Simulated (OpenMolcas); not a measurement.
**SnH2ClO (SMILES [OH][SnH][Cl]) in OpenMolcas**

Wanted: the energy of SnH2ClO.

The results are computed with OpenMolcas 26.06.

7 further runs of the same task are left out: 1 that didn't finish, 6 set aside as unsound or not needed.

### Step 1. The molecule

SnH2ClO has 5 atoms, charge 0, and is taken as a doublet. As SMILES, `[OH][SnH][Cl]`. The shape is that of a PBE0-D4/def2-TZVP optimisation. This is one conformer, not always the lowest.

Bond lengths: O1–Sn2 1.964 Å, Sn2–Cl3 2.353 Å, O1–H4 0.962 Å, Sn2–H5 1.737 Å. Angles: O1–Sn2–Cl3 105.0°, O1–Sn2–H5 104.0°, Cl3–Sn2–H5 108.1°, Sn2–O1–H4 113.5°.

### Step 2. The input as written

Contents of run.inp:

```
>>> EXPORT MOLCAS_PRINT=2

&GATEWAY
  BASLIB=$CurrDir
  COORD
  4
  angstrom
  O       -1.283600       0.069700      -0.537300
  Sn       0.678700       0.118800      -0.475700
  Cl       1.263300      -1.237700       1.355600
  H       -1.653300      -0.790500      -0.318200
  H        1.044700       1.766200      -0.065800
  BASIS=def2-SVPD
  GROUP=NoSym
  RICD

&SEWARD

&SCF
  UHF
  SPIN=2
  PRORBITALS=1 1

&RASSCF
  FILEORB=$Project.UnaOrb
  SPIN=2
  NACTEL=1 0 0
  INACTIVE=24
  RAS2=1
  OUTORBITALS=Canonical
  ORBLISTING=Few

&CASPT2
  IPEA=0.0
  FROZEN=10
```

The run is started by

```
$ export MOLCAS_MEM=1860
$ pymolcas run.inp > run.log
```

Output:

```text
--- Start Module: gateway ---

                                              &GATEWAY

                       available to each process: 1.9 GB of memory, 1 thread

 ###############################################################################
 ###    ERROR: H        1.044700       1.766200      -0.065800               ###
 ###    is not a keyword!, Error in keyword.                                 ###
 ###############################################################################
--- Stop Module: gateway /rc=_RC_INPUT_ERROR_ ---

.####################.
.# User input error #.
.####################.

    Timing: Wall=0.03 User=0.03 System=0.00
```

Run time: 0.24 s. Hardware: 1 thread of Arm Neoverse V1, shared host.

### Step 3. What went wrong

The program refused the input.

The telling line is `is not a keyword!, Error in keyword.`. Cause: an atom count or index doesn't match the structure.
